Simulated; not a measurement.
# B3As: one candidate of a structure search, part 3 of 3

The task: take a trial cell of B3As to zero force and stress.

DFT PBE, scalar-relativistic, plane waves, PAW. The steps go on from the part before.

## (4) Relaxation on the finer mesh

The end of the coarse run is made exact in the group found at a tolerance of 0.06 Å and reduced to its primitive cell.

Contents of input.yaml:

```yaml
crystal:
  lattice:
    - [4.1411840718, 0.0, 0.0]
    - [0.0, 4.1411840718, 0.0]
    - [0.0, 0.0, 4.1411840718]
  atoms:
    - { symbol: B, position: [0.5, 0.0, 0.0] }
    - { symbol: B, position: [0.0, 0.5, 0.0] }
    - { symbol: B, position: [0.0, 0.0, 0.5] }
    - { symbol: As, position: [0.0, 0.0, 0.0] }
basis:
  ecutwfc: 420
kpoints:
  mp_grid: { grid: [12, 12, 12] }
hamiltonian:
  xc: pbe
scf:
  occupations: { method: gaussian, width: 0.1 }
output:
  forces: true
  stress: true
  eigenvalues: true
relax:
  adjacent_minimum: "off"
  f_tol: 0.01
  max_steps: 80
  cell: { stress_tol: 0.05 }
```

Run with:

```bash
$ dft run input.yaml --threads 1 --pin off --max-ram 2560MiB --backend cpu --events-out ev --progress --plain --runs-dir out
```

Log:

```text
Warning: RAYON_NUM_THREADS=1 ignored (pool sized by the plan → 1); use --threads N
Engine: dft, x86_64-unknown-linux-gnu
Pseudopotentials: kind: paw
Pseudopotential: B, paw, valence charge 3, recommended cutoff 420 eV (normal), B.paw
Pseudopotential: As, paw, valence charge 15, recommended cutoff 420 eV (normal), As.paw
Functional definition: PBE
  parameter kappa = 0.804
  parameter beta = 0.06672455060314922
  exchange = pbe_x(kappa = kappa, mu = beta*pi^2/3)
  correlation = pbe_c(beta = beta)
Crystal: 4 atoms, lattice volume = 71.019 Å³
Basis set: ecut = 420 eV, 1357 PW (Γ), exchange–correlation on 60×60×60 points (8 copies of the dense FFT grid, shifted against one another)
Bands: 16, of which v1, the nominal top of the filled ones, is band 12 counted from 1 (11 counted from 0)
Symmetry: 48 space group operations
Space group: Pm-3m (ITA 221), of the structure as read, at distance tolerance 4.1e-5 Å
k-points: 84 of 1728
Non-local potential: B, projectors of the file, l = 0: 2, l = 1: 2, l = 2: 1
Non-local potential: As, projectors of the file, l = 0: 2, l = 1: 2, l = 2: 3, l = 3: 1
PAW form: soft (Blöchl's): semilocal exchange-correlation on the pseudo side does not see the compensation charge
PAW one-centre angular grid: B, 110 points (default); XC on 64 Gauss nodes
PAW one-centre angular grid: As, 590 points (default); XC on 64 Gauss nodes
Initial density: superposition of atomic densities (neutral atoms: chi_scale 0, normalization atom), corrected by the library's trained network
Initial wavefunctions: pseudopotential atomic-orbital guess
Functional: x = pbe(κ = 0.804, μ = 0.2195149727645171), c = pbe(β = 0.06672455060314922)
SCF iter   1: F=—  HF=-5313.577132 eV  |F-HF|=—  |Δ(HF+E_count)|=         —  Δρ=7.50e-3  dr2=3.70e-2  ethr=1.77e-3  ⟨swp⟩=5.9  Hψ=7058  notcnv=0
preconditioner: auto → LDOS  [metal: Δε(μ)=0.019 eV  Ē_g=7.498 eV  σ=0.100 eV  W_gap=0.11  n_scr=18 (ndim 8)  ℏωp=16.5 eV  f_vac=0.064  D(μ)=1.10/eV (n_scr^D=6)  β→1.0]
SCF iter   2: F=—  HF=-5313.568845 eV  |F-HF|=—  |Δ(HF+E_count)|=   8.29e-3  Δρ=1.03e-3  dr2=3.67e-4  ethr=1.54e-4  ⟨swp⟩=2.5  Hψ=2554  notcnv=0  defer=2
SCF iter   3: F=—  HF=-5313.569548 eV  |F-HF|=—  |Δ(HF+E_count)|=   7.02e-4  Δρ=2.77e-4  dr2=6.87e-5  ethr=1.53e-6  ⟨swp⟩=2.0  Hψ=2348  notcnv=0  defer=2
SCF iter   4: F=—  HF=-5313.569481 eV  |F-HF|=—  |Δ(HF+E_count)|=   6.69e-5  Δρ=9.65e-5  dr2=6.81e-6  ethr=2.86e-7  ⟨swp⟩=2.0  Hψ=2336  notcnv=0  defer=2
SCF iter   5: F=—  HF=-5313.569519 eV  |F-HF|=—  |Δ(HF+E_count)|=   3.83e-5  Δρ=1.93e-5  dr2=2.82e-7  ethr=2.84e-8  ⟨swp⟩=2.0  Hψ=2349  notcnv=0  defer=2
SCF iter   6: F=-5313.569520 eV  HF=-5313.569520 eV  |F-HF|=1.00e-8  |Δ(HF+E_count)|=   8.47e-7  Δρ=2.42e-6  dr2=4.80e-9  ethr=4.17e-10  ⟨swp⟩=6.5  Hψ=6099  notcnv=0
SCF 1 converged in 6 iterations: F = -5313.569520 eV  dr2 = 4.80e-9
relax step   1: F+E_penalty+E_count = -5313.56951999 eV  Δ(F+E_penalty+E_count) = +0.000e0 eV  max|allowed force component| = 1.251e-30 eV/Å  Δτ_max = 0.0000 Å  P = +1.258 GPa  Ω = 71.019 Å³  (6 SCF iters, dr2 threshold 1.00e-7 eV, accepted)
Crystal: 4 atoms, lattice volume = 71.810 Å³
Basis set: ecut = 420 eV, 1365 PW (Γ), exchange–correlation on 60×60×60 points (8 copies of the dense FFT grid, shifted against one another)
Initial density: handed on by an earlier stage of this run
Initial wavefunctions: those handed on with the density
iter 1 solved again at ethr=2.39e-6 eV; its pass at ethr=3.10e-3 eV (dr2=5.74e-4 eV) is discarded
SCF iter   1: F=—  HF=-5313.573611 eV  |F-HF|=—  |Δ(HF+E_count)|=         —  Δρ=8.39e-4  dr2=5.71e-4  ethr=2.39e-6  ⟨swp⟩=2.4  Hψ=8354  notcnv=0
preconditioner: auto → LDOS  [metal: Δε(μ)=0.019 eV  Ē_g=7.423 eV  σ=0.100 eV  W_gap=0.11  n_scr=18 (ndim 8)  ℏωp=16.4 eV  f_vac=0.062  D(μ)=1.11/eV (n_scr^D=6)  β→1.0]
SCF iter   2: F=—  HF=-5313.573406 eV  |F-HF|=—  |Δ(HF+E_count)|=   2.05e-4  Δρ=1.64e-4  dr2=9.38e-6  ethr=2.38e-6  ⟨swp⟩=2.0  Hψ=1843  notcnv=0
SCF iter   3: F=—  HF=-5313.573440 eV  |F-HF|=—  |Δ(HF+E_count)|=   3.44e-5  Δρ=2.90e-5  dr2=9.27e-7  ethr=1.67e-9  ⟨swp⟩=6.8  Hψ=7026  notcnv=0
SCF iter   4: F=—  HF=-5313.573440 eV  |F-HF|=—  |Δ(HF+E_count)|=   3.53e-8  Δρ=1.81e-5  dr2=3.22e-7  ethr=1.67e-9  ⟨swp⟩=5.6  Hψ=6233  notcnv=0
SCF iter   5: F=-5313.573440 eV  HF=-5313.573440 eV  |F-HF|=4.13e-8  |Δ(HF+E_count)|=   3.24e-7  Δρ=4.12e-6  dr2=1.71e-8  ethr=1.34e-9  ⟨swp⟩=4.8  Hψ=5660  notcnv=0
SCF 2 converged in 5 iterations: F = -5313.573440 eV  dr2 = 1.71e-8
relax step   2: F+E_penalty+E_count = -5313.57343972 eV  Δ(F+E_penalty+E_count) = -3.920e-3 eV  max|allowed force component| = 9.080e-31 eV/Å  Δτ_max = 0.0000 Å  P = +0.507 GPa  Ω = 71.810 Å³  energy of the carried Pulay correction = -4.127e-4 eV  (5 SCF iters, dr2 threshold 4.00e-7 eV, accepted)
Crystal: 4 atoms, lattice volume = 72.353 Å³
iter 1 solved again at ethr=1.09e-6 eV; its pass at ethr=3.10e-3 eV (dr2=2.63e-4 eV) is discarded
SCF iter   1: F=—  HF=-5313.574113 eV  |F-HF|=—  |Δ(HF+E_count)|=         —  Δρ=5.69e-4  dr2=2.62e-4  ethr=1.09e-6  ⟨swp⟩=2.2  Hψ=8257  notcnv=0
preconditioner: auto → LDOS  [metal: Δε(μ)=0.019 eV  Ē_g=7.390 eV  σ=0.100 eV  W_gap=0.11  n_scr=18 (ndim 8)  ℏωp=16.3 eV  f_vac=0.062  D(μ)=1.13/eV (n_scr^D=6)  β→1.0]
SCF iter   2: F=—  HF=-5313.574040 eV  |F-HF|=—  |Δ(HF+E_count)|=   7.23e-5  Δρ=1.11e-4  dr2=4.50e-6  ethr=1.09e-6  ⟨swp⟩=2.0  Hψ=1843  notcnv=0
SCF iter   3: F=—  HF=-5313.574046 eV  |F-HF|=—  |Δ(HF+E_count)|=   5.81e-6  Δρ=1.95e-5  dr2=4.10e-7  ethr=1.67e-9  ⟨swp⟩=6.4  Hψ=6870  notcnv=0
SCF iter   4: F=-5313.574046 eV  HF=-5313.574046 eV  |F-HF|=3.36e-7  |Δ(HF+E_count)|=   9.72e-8  Δρ=1.09e-5  dr2=1.16e-7  ethr=1.67e-9  ⟨swp⟩=5.0  Hψ=6146  notcnv=0
SCF 3 converged in 4 iterations: F = -5313.574046 eV  dr2 = 1.16e-7
relax step   3: F+E_penalty+E_count = -5313.57404584 eV  Δ(F+E_penalty+E_count) = -6.061e-4 eV  max|allowed force component| = 2.563e-31 eV/Å  Δτ_max = 0.0000 Å  P = +0.020 GPa  Ω = 72.353 Å³  energy of the carried Pulay correction = -6.934e-4 eV  (4 SCF iters, dr2 threshold 4.00e-7 eV, accepted)
Initial wavefunctions: pseudopotential atomic-orbital guess (no wavefunctions were taken with the density)
iter 1 solved again at ethr=7.75e-9 eV; its pass at ethr=3.10e-3 eV (dr2=1.86e-6 eV) is discarded
SCF iter   1: F=—  HF=-5313.574741 eV  |F-HF|=—  |Δ(HF+E_count)|=         —  Δρ=2.78e-5  dr2=1.78e-7  ethr=7.75e-9  ⟨swp⟩=3.8  Hψ=11037  notcnv=0
preconditioner: auto → LDOS  [metal: Δε(μ)=0.019 eV  Ē_g=7.391 eV  σ=0.100 eV  W_gap=0.11  n_scr=18 (ndim 8)  ℏωp=16.3 eV  f_vac=0.060  D(μ)=1.14/eV (n_scr^D=6)  β→1.0]
SCF iter   2: F=—  HF=-5313.574764 eV  |F-HF|=—  |Δ(HF+E_count)|=   2.34e-5  Δρ=6.31e-6  dr2=4.30e-8  ethr=7.43e-10  ⟨swp⟩=2.0  Hψ=2348  notcnv=0
SCF iter   3: F=—  HF=-5313.574764 eV  |F-HF|=—  |Δ(HF+E_count)|=   7.05e-8  Δρ=2.81e-6  dr2=3.41e-9  ethr=1.79e-10  ⟨swp⟩=2.0  Hψ=2348  notcnv=0
SCF iter   4: F=—  HF=-5313.574764 eV  |F-HF|=—  |Δ(HF+E_count)|=   9.30e-9  Δρ=4.98e-7  dr2=2.07e-10  ethr=1.42e-11  ⟨swp⟩=2.0  Hψ=2355  notcnv=0
SCF iter   5: F=-5313.574764 eV  HF=-5313.574764 eV  |F-HF|=1.82e-12  |Δ(HF+E_count)|=  1.34e-10  Δρ=5.39e-8  dr2=2.42e-12  ethr=1.00e-12  ⟨swp⟩=4.6  Hψ=4740  notcnv=0
SCF 4 converged in 5 iterations: F = -5313.574764 eV  dr2 = 2.42e-12
relax step   4: F+E_penalty+E_count = -5313.57476387 eV  Δ(F+E_penalty+E_count) = -7.180e-4 eV  max|allowed force component| = 2.255e-31 eV/Å  Δτ_max = 0.0000 Å  P = +0.029 GPa  Ω = 72.353 Å³  stress off target by 2.94e-2 GPa  SCF on the basis re-selected at this cell (its energy is not comparable with the rows above)  (5 SCF iters)
basis re-selected at this cell: Δ(F+E_penalty+E_count) = -7.180e-4 eV, ΔP = +0.009 GPa vs the last step (what re-selecting the basis moved, of the pressure what is left beyond the Pulay correction that the steps carried, after the strain that the cell walked since its last selection, with what the two solves' SCF thresholds leave and, on support functions, any second-order correction that the steps lacked; it is no measure of the basis error at this ecutwfc). This SCF's stress stands 2.94e-2 GPa from its target on what of the cell is left free (relax.cell.stress_tol is 5.00e-2 GPa) and its largest allowed force component is 2.25e-31 eV/Å (relax.f_tol is 1.00e-2 eV/Å): within both
SCF converged after 5 iterations
Free energy (F): -5313.574764 eV
Harris-Foulkes:  -5313.574764 eV  (|F-HF|=1.82e-12)
Internal energy: -5313.569080 eV  (E = F + TS)
E sigma→0 (E₀):  -5313.571922 eV
Entropy (-TS):   -0.005684 eV (-1.421 meV/atom)
Fermi energy:    4.376229 eV
--- Per-component energies (eV) ---
  E_band       = -337.274306
  E_kinetic    = 219.011136
  E_local      = -2700.315848  (includes V_loc(G=0)·N_el)
  E_nonlocal   = -622.567997
  E_hartree    = 1363.974215
  E_xc         = -165.069496
  E_vxc        = -179.925495  (∫ρ·V_xc dr)
  E_paw        = -2074.093381  (= ΣΔE_a)
  E_vpaw       = 218.575419  (= ΣTr[D̂ρ^β])
  E_aug_tail   = 0.000006  (compensation charges beyond the density's cutoff)
  E_ewald      = -1334.507716
  E_smearing   = -0.005684  (= −TS)
  E_closure    = 0.000000  (closes the sum)
  Σ components = -5313.574764   (vs F -5313.574764, Δ=0.00e0)
--- Forces (eV/Å), atoms counted from 1 ---
  atom   1  B      0.00000000    -0.00000000    -0.00000000
  atom   2  B     -0.00000000    -0.00000000     0.00000000
  atom   3  B     -0.00000000    -0.00000000     0.00000000
  atom   4  As     0.00000000     0.00000000     0.00000000
  max |Σ_I F_I| component: 2.81e-31 eV/Å
--- Stress (GPa, compression-positive) ---
        0.029446       0.000000      -0.000000
        0.000000       0.029446      -0.000000
       -0.000000      -0.000000       0.029446
  P = ⅓ Tr σ = 0.0294 GPa (0.294 kbar)
--- Band table (eV; the first three rows and the last of 84) ---
  k-point 0: bands = ["-32.0607", "-32.0607", "-32.0264", "-32.0264", "-32.0264", "-9.8084", "-1.4201", "-1.4201", "-1.4201", "0.5494", "0.5494", "2.8998", "6.9304", "6.9304", "6.9304", "7.0343"]
  k-point 1: bands = ["-32.0608", "-32.0607", "-32.0264", "-32.0264", "-32.0264", "-9.7859", "-1.7811", "-1.3981", "-1.3981", "0.5648", "0.8590", "3.0957", "6.8027", "6.8027", "6.8497", "6.9484"]
  k-point 2: bands = ["-32.0609", "-32.0607", "-32.0265", "-32.0265", "-32.0264", "-9.7222", "-2.4593", "-1.3363", "-1.3363", "0.6078", "1.3331", "3.7314", "6.4071", "6.4071", "6.6380", "6.7228"]
  k-point 83: bands = ["-32.0616", "-32.0616", "-32.0271", "-32.0271", "-32.0271", "-8.6898", "-3.3379", "-3.3379", "-3.3379", "2.3197", "2.3197", "2.3197", "6.3197", "6.3197", "9.2119", "9.2119"]
--- Relaxed structure (3 steps of the walk, 3 accepted, 1 SCFs on fresh bases) ---
  F+E_penalty+E_count = -5313.57476387 eV   max|allowed force component| = 2.255e-31 eV/Å   (the final SCF, on the basis selected at the relaxed cell)
  cell:  # Å, volume = 72.3529 Å³
    - [4.166954110118421, 7.222237291452134e-35, 3.209883240645393e-35]
    - [7.222237291452134e-35, 4.166954110118421, 0.0]
    - [3.209883240645393e-35, 0.0, 4.166954110118421]
  atoms:
    - { symbol: B, position: [0.5, 1.703127893629895e-38, 7.56945730458706e-39] }
    - { symbol: B, position: [3.784728652217423e-38, 0.5, 7.569457304587439e-39] }
    - { symbol: B, position: [-1.1354185956949347e-37, -1.3246550284088218e-38, 0.5] }
    - { symbol: As, position: [1.8923643261673065e-37, -3.59549221968041e-38, -2.270837191376232e-38] }
```

Run time: 56 s. Hardware: 1 thread of Intel Xeon at 2.50GHz (Skylake/Cascade Lake), shared host; peak memory 0.42 GiB.

Relaxation path:

```csv
step,energy from step 1 (eV/cell),largest force component (eV/Å),pressure (GPa),volume (Å³)
1,0.0000,0.0000,1.26,71.02
2,-0.0039,0.0000,0.51,71.81
3,-0.0045,0.0000,0.02,72.35
4,-0.0052,0.0000,0.03,72.35
```

Step 1 is the start. Step 4 repeats the geometry before it on a plane-wave basis chosen anew for that cell, so its energy need not be comparable with the rows above.

|  | before | after | change |
| --- | --- | --- | --- |
| a (Å) | 4.141 | 4.167 | +0.6 % |
| b (Å) | 4.141 | 4.167 | +0.6 % |
| c (Å) | 4.141 | 4.167 | +0.6 % |
| volume (Å³/atom) | 17.75 | 18.09 | +1.9 % |
| shortest distance (Å) | 2.071 | 2.083 | +0.6 % |
| space group (0.01 Å) | Pm-3m | Pm-3m | same |

The run keeps the 48 symmetry operations of the start, so it could not have lowered the symmetry.

## (5) A run with other settings

input.yaml: that of step 4 with these lines changed.

```diff
@@ -18,6 +18,7 @@
   occupations: { method: gaussian, width: 0.1 }
+  max_iter: 100
 output:
   forces: true
+  eigenvalues: true
   stress: true
-  eigenvalues: true
 relax:
@@ -27 +28,2 @@
   cell: { stress_tol: 0.05 }
+accuracy: many
```

Run with:

```bash
$ dft run input.yaml --threads 1 --pin off --max-ram 2560MiB --backend cpu --events-out ev --progress --plain --runs-dir out
```

Log:

```text
Error: YAML parse error: error: line 29 column 1: unknown variant `many`, expected one of low, medium, high
  --> <input>:29:1
   |
27 |   max_steps: 80
28 |   cell: { stress_tol: 0.05 }
29 | accuracy: many
   | ^ unknown variant `many`, expected one of low, medium, high
```

Run time: 0.07 s. Hardware: 1 thread of Intel Xeon at 2.50GHz (Skylake/Cascade Lake), shared host; peak memory 0.028 GiB.

## (6) What went wrong

The program refused the input before any cycle. The line that matters: «line 29 column 1: unknown variant `many`, expected one of low, medium, high»

In the input, accuracy is many. The parser can't turn the typed value into what the key holds.

Remedy: delete accuracy (the default then holds).

## (7) Outcome

What follows sums up all 3 parts. Changes of volume or cell count from the first structure of part 1.

| quantity | value |
| --- | --- |
| symmetry at the end (tolerance 0.05 Å) | space group Pm-3m (No. 221) |
| conventional cell | a = 4.167 Å, b = 4.167 Å, c = 4.167 Å, α = 90.00°, β = 90.00°, γ = 90.00° |
| volume | 18.09 Å³/atom |
| energy over the elements | +2.58 eV/atom |
| gap on the mesh | none (metal) |

The space group Pm-3m (No. 221) is kept, and the volume per atom grows by 35.6 % from the first guess. The formation energy is positive, so the separate elements lie lower. No finished test with a distortion of lower symmetry is shown, so the end may be a saddle point.
